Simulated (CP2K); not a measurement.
**BLYP-D3(BJ)/DZVP-MOLOPT-SR-GTH (core potential) run of CH5FGeO (SMILES [CH3][GeH]([OH])[F])**

What is the energy change on altering one bond length of CH5FGeO at BLYP-D3(BJ)/DZVP-MOLOPT-SR-GTH (core potential)? 

The calculation is run with CP2K 2026.2.

3 further runs of the same task are left out: 1 that didn't finish, 2 set aside as unsound or not needed.

## 1. The molecule

The species is CH5FGeO (9 atoms), meant as a singlet with charge 0. As SMILES, `[CH3][GeH]([OH])[F]`. Geometry: relaxed at PBE0-D4/def2-TZVP. This is one conformer, not always the lowest.

Bond lengths: C1–Ge2 1.923 Å, Ge2–O3 1.766 Å, Ge2–F4 1.745 Å, C1–H5 1.090 Å, C1–H6 1.091 Å, C1–H7 1.090 Å, Ge2–H8 1.538 Å, O3–H9 0.960 Å. Some angles: C1–Ge2–O3 107.0°, C1–Ge2–F4 108.4°, O3–Ge2–F4 106.8°, C1–Ge2–H8 118.4°, O3–Ge2–H8 111.2°, F4–Ge2–H8 104.4°, Ge2–C1–H5 108.9°, Ge2–C1–H6 110.1°, Ge2–C1–H7 110.2°, Ge2–O3–H9 113.6°.

## 2. A single-point energy at BLYP-D3(BJ)/DZVP-MOLOPT-SR-GTH (core potential)

Input file run.inp:

```
&GLOBAL
  PROJECT run
  RUN_TYPE ENERGY
  PRINT_LEVEL MEDIUM
&END GLOBAL

&FORCE_EVAL
  METHOD Quickstep
  &DFT
    BASIS_SET_FILE_NAME BASIS_MOLOPT
    POTENTIAL_FILE_NAME GTH_POTENTIALS
    CHARGE 0
    MULTIPLICITY 1
    ! Quickstep
    &QS
      METHOD GPW
      EPS_DEFAULT 1.0E-10
    &END QS
    ! plane-wave cutoff in Ry
    &MGRID
      CUTOFF 400
      REL_CUTOFF 50
      NGRIDS 4
    &END MGRID
    ! isolated system
    &POISSON
      PERIODIC NONE
      POISSON_SOLVER MULTIPOLE
    &END POISSON
    &SCF
      SCF_GUESS ATOMIC
      EPS_SCF 1.0E-06
      MAX_SCF 40
      &OT ON
        MINIMIZER DIIS
        PRECONDITIONER FULL_ALL
      &END OT
      &OUTER_SCF
        EPS_SCF 1.0E-06
        MAX_SCF 10
      &END OUTER_SCF
    &END SCF
    ! functional
    &XC
      &XC_FUNCTIONAL BLYP
      &END XC_FUNCTIONAL
      &VDW_POTENTIAL
        POTENTIAL_TYPE PAIR_POTENTIAL
        &PAIR_POTENTIAL
          TYPE DFTD3(BJ)
          PARAMETER_FILE_NAME dftd3.dat
          REFERENCE_FUNCTIONAL BLYP
          R_CUTOFF 15
        &END PAIR_POTENTIAL
      &END VDW_POTENTIAL
    &END XC
    ! extra output
    &PRINT
      &MOMENTS
        PERIODIC F
        REFERENCE COM
        MAX_MOMENT 1
      &END MOMENTS
      &MO_CUBES
        NLUMO 3
        NHOMO -1
        WRITE_CUBE F
      &END MO_CUBES
      &HIRSHFELD OFF
      &END HIRSHFELD
    &END PRINT
  &END DFT
  ! structure
  &SUBSYS
    ! box in angstrom
    &CELL
      ABC [angstrom] 10 10.3 10.2
      PERIODIC NONE
    &END CELL
    &COORD
      SCALED T
      C    0.41363000   0.59970874   0.42645098
      Ge   0.48936000   0.44236893   0.49563725
      O    0.60753000   0.48829126   0.61563725
      F    0.57797000   0.36519417   0.37060784
      H    0.49442000   0.66262136   0.39307843
      H    0.35674000   0.64986408   0.50232353
      H    0.34782000   0.57780583   0.34416667
      H    0.39398000   0.33737864   0.54811765
      H    0.65218000   0.41605825   0.65583333
    &END COORD
    &KIND C
      BASIS_SET DZVP-MOLOPT-SR-GTH-q4
      POTENTIAL GTH-BLYP-q4
    &END KIND
    &KIND Ge
      BASIS_SET DZVP-MOLOPT-SR-GTH-q4
      POTENTIAL GTH-BLYP-q4
    &END KIND
    &KIND O
      BASIS_SET DZVP-MOLOPT-SR-GTH-q6
      POTENTIAL GTH-BLYP-q6
    &END KIND
    &KIND F
      BASIS_SET DZVP-MOLOPT-SR-GTH-q7
      POTENTIAL GTH-BLYP-q7
    &END KIND
    &KIND H
      BASIS_SET DZVP-MOLOPT-SR-GTH-q1
      POTENTIAL GTH-BLYP-q1
    &END KIND
  &END SUBSYS
&END FORCE_EVAL
```

The run is started by

```sh
$ OMP_NUM_THREADS=1 cp2k.psmp -i run.inp -o run.out
```

What it wrote:

```text
CP2K| version string:                                       CP2K version 2026.2
[...]
 GLOBAL| Method name                                                        CP2K
[...]
 GLOBAL| Run type                                                         ENERGY
[...]
 DFT| Spin restricted Kohn-Sham (RKS) calculation                            RKS
 DFT| Multiplicity                                                             1
[...]
 DFT| Charge                                                                   0
[...]
 FUNCTIONAL| BECKE88:
 FUNCTIONAL| LYP:
[...]
 QS| Method:                                                                 GPW
[...]
 QS| Density cutoff [a.u.]:                                                200.0
[...]
 QS| Relative density cutoff [a.u.]:                                        25.0
[...]
                             - Atoms:                                          9
[...]
                             - Spherical basis functions:                     77
[...]
 Number of electrons:                                                         26
[...]
     1 OT DIIS     0.15E+00    2.0     0.22922241       -50.6513974960 -5.07E+01
[...]
    34 OT DIIS     0.15E+00    2.2     0.00000089       -52.8510121795 -3.32E-11
  *** SCF run converged in    34 steps ***
[...]
  Overlap energy of the core charge distribution:               0.00000184801954
  Self energy of the core charge distribution:               -135.12147621329544
  Core Hamiltonian energy:                                     38.88328453065756
  Hartree energy:                                              56.27142201276425
  Exchange-correlation energy:                                -12.87290616633092
  Dispersion energy:                                           -0.01133819129957
  Total energy:                                               -52.85101217948458
[...]
                     Mulliken Population Analysis
 #  Atom  Element  Kind  Atomic population                           Net charge
       1     C        1          4.363347                             -0.363347
       2     Ge       2          3.011395                              0.988605
       3     O        3          6.528005                             -0.528005
       4     F        4          7.486069                             -0.486069
       5     H        5          0.927262                              0.072738
       6     H        5          0.932563                              0.067437
       7     H        5          0.931705                              0.068295
       8     H        5          0.950769                              0.049231
       9     H        5          0.868884                              0.131116
 # Total charge                             26.000000                  0.000000
[...]
  Dipole moment [Debye]
    X= -0.1876760E+01 Y=  0.1792770E+00 Z=  0.1039073E+01  Total=      2.1526822
[...]
 HOMO - LUMO gap [eV] :    7.569594
 ENERGY| Total FORCE_EVAL ( QS ) energy [hartree]            -52.851012179484577
[...]
```

Wall time 85 s (1 thread of Intel Xeon at 2.70GHz, shared host); peak memory 0.87 GiB.

## 3. The distorted shape, same level

Input file run.inp:

```
&FORCE_EVAL
  METHOD QUICKSTEP
  &DFT
    BASIS_SET_FILE_NAME BASIS_MOLOPT
    POTENTIAL_FILE_NAME GTH_POTENTIALS
    &QS
      METHOD GPW
      EPS_DEFAULT 1.0E-10
    &END QS
    ! plane-wave cutoff in Ry
    &MGRID
      CUTOFF 400
      REL_CUTOFF 50
      NGRIDS 4
    &END MGRID
    &POISSON
      PERIODIC NONE
      POISSON_SOLVER MULTIPOLE
    &END POISSON
    &SCF
      SCF_GUESS ATOMIC
      EPS_SCF 1.0E-06
      MAX_SCF 100
      ADDED_MOS 5
      &DIAGONALIZATION
        ALGORITHM STANDARD
      &END DIAGONALIZATION
      &MIXING
        METHOD BROYDEN_MIXING
        ALPHA 0.3
        NBUFFER 4
      &END MIXING
    &END SCF
    &XC
      &XC_FUNCTIONAL BLYP
      &END XC_FUNCTIONAL
      &VDW_POTENTIAL
        POTENTIAL_TYPE PAIR_POTENTIAL
        &PAIR_POTENTIAL
          TYPE DFTD3(BJ)
          PARAMETER_FILE_NAME dftd3.dat
          REFERENCE_FUNCTIONAL BLYP
          R_CUTOFF 15
        &END PAIR_POTENTIAL
      &END VDW_POTENTIAL
    &END XC
    ! extra output
    &PRINT
      &MOMENTS
        PERIODIC F
        REFERENCE COM
        MAX_MOMENT 1
      &END MOMENTS
      &MO ON
        ENERGIES T
        OCCUPATION_NUMBERS T
        NDIGITS 6
        &EACH
          QS_SCF 0
        &END EACH
        ADD_LAST NUMERIC
      &END MO
      &HIRSHFELD OFF
      &END HIRSHFELD
    &END PRINT
  &END DFT
  ! atoms, cell and kinds
  &SUBSYS
    ! box in angstrom
    &CELL
      ABC 10 10.7 10.9
      PERIODIC NONE
    &END CELL
    &COORD
      C     -1.377892     1.612831     0.436057
      Ge    -0.620592    -0.007769     1.141757
      O      0.561108     0.465231     2.365757
      F      0.974400    -1.438600    -1.153800
      H     -0.569992     2.260831     0.095657
      H     -1.946792     2.129431     1.209957
      H     -2.035992     1.387231    -0.403243
      H     -1.574392    -1.089169     1.677057
      H      1.007608    -0.278769     2.775757
    &END COORD
    &TOPOLOGY
      &CENTER_COORDINATES
      &END CENTER_COORDINATES
    &END TOPOLOGY
    &KIND C
      BASIS_SET DZVP-MOLOPT-SR-GTH-q4
      POTENTIAL GTH-BLYP-q4
    &END KIND
    &KIND Ge
      BASIS_SET DZVP-MOLOPT-SR-GTH-q4
      POTENTIAL GTH-BLYP-q4
    &END KIND
    &KIND O
      BASIS_SET DZVP-MOLOPT-SR-GTH-q6
      POTENTIAL GTH-BLYP-q6
    &END KIND
    &KIND F
      BASIS_SET DZVP-MOLOPT-SR-GTH-q7
      POTENTIAL GTH-BLYP-q7
    &END KIND
    &KIND H
      BASIS_SET DZVP-MOLOPT-SR-GTH-q1
      POTENTIAL GTH-BLYP-q1
    &END KIND
  &END SUBSYS
&END FORCE_EVAL

&GLOBAL
  PROJECT_NAME run
  RUN_TYPE ENERGY
  PRINT_LEVEL MEDIUM
&END GLOBAL
```

The run is started by

```sh
$ OMP_NUM_THREADS=1 cp2k.psmp -i run.inp -o run.out
```

What it wrote (excerpt; [...] marks lines left out):

```text
CP2K| version string:                                       CP2K version 2026.2
[...]
 GLOBAL| Method name                                                        CP2K
[...]
 GLOBAL| Run type                                                         ENERGY
[...]
 DFT| Spin restricted Kohn-Sham (RKS) calculation                            RKS
 DFT| Multiplicity                                                             1
[...]
 DFT| Charge                                                                   0
[...]
 FUNCTIONAL| BECKE88:
 FUNCTIONAL| LYP:
[...]
 QS| Method:                                                                 GPW
[...]
 QS| Density cutoff [a.u.]:                                                200.0
[...]
 QS| Relative density cutoff [a.u.]:                                        25.0
[...]
                             - Atoms:                                          9
[...]
                             - Spherical basis functions:                     77
[...]
 Number of electrons:                                                         26
[...]
     1 NoMix/Diag. 0.30E+00    2.3     0.89802123       -51.8851354038 -5.19E+01
[...]
    62 Broy./Diag. 0.30E+00    3.2     0.00000090       -52.7155994371 -9.91E-06
  *** SCF run converged in    62 steps ***
[...]
  Overlap energy of the core charge distribution:               0.00000173102153
  Self energy of the core charge distribution:               -135.12147621329544
  Core Hamiltonian energy:                                     38.44836468515911
  Hartree energy:                                              56.68457778858566
  Exchange-correlation energy:                                -12.71589081567107
  Dispersion energy:                                           -0.01117661290650
  Total energy:                                               -52.71559943710670
[...]
                     Mulliken Population Analysis
 #  Atom  Element  Kind  Atomic population                           Net charge
       1     C        1          4.329840                             -0.329840
       2     Ge       2          3.112390                              0.887610
       3     O        3          6.456536                             -0.456536
[...]
  Dipole moment [Debye]
    X= -0.4572903E+01 Y=  0.3051935E+01 Z=  0.5168652E+01  Total=      7.5459068
 ENERGY| Total FORCE_EVAL ( QS ) energy [hartree]            -52.715599437106704
[...]
```

It took 3.6 min on 1 thread of Intel Xeon at 2.70GHz, shared host; peak memory 1.4 GiB.

## 4. Outcome

At BLYP-D3(BJ)/DZVP-MOLOPT-SR-GTH (core potential):

```
                                                          quantity          value
                                         first shape: total energy   -52.85101 Eh
                                        first shape: dipole moment         2.15 D
                                          first shape: HOMO energy       -7.13 eV
                                          first shape: LUMO energy        0.44 eV
                                        first shape: HOMO–LUMO gap        7.57 eV
                                    first shape: dispersion energy  -29.77 kJ/mol
                                     distorted shape: total energy   -52.71560 Eh
                                    distorted shape: dipole moment         7.55 D
                                      distorted shape: HOMO energy       -5.17 eV
                                      distorted shape: LUMO energy       -4.23 eV
                                    distorted shape: HOMO–LUMO gap        0.93 eV
                                distorted shape: dispersion energy  -29.34 kJ/mol
energy change with the Ge2–F4 bond stretched from 1.745 to 3.140 Å       3.685 eV
```

One bond (distorted shape) is far stretched, which a spin-restricted single reference describes badly; a broken-symmetry solution may lie lower. With the Ge2–F4 bond stretched from 1.745 to 3.140 Å the energy rises by 3.68 eV (85 kcal/mol). The first shape isn't relaxed at this level, so the change isn't measured from a minimum. A restricted reference can't describe the breaking bond well at this length.
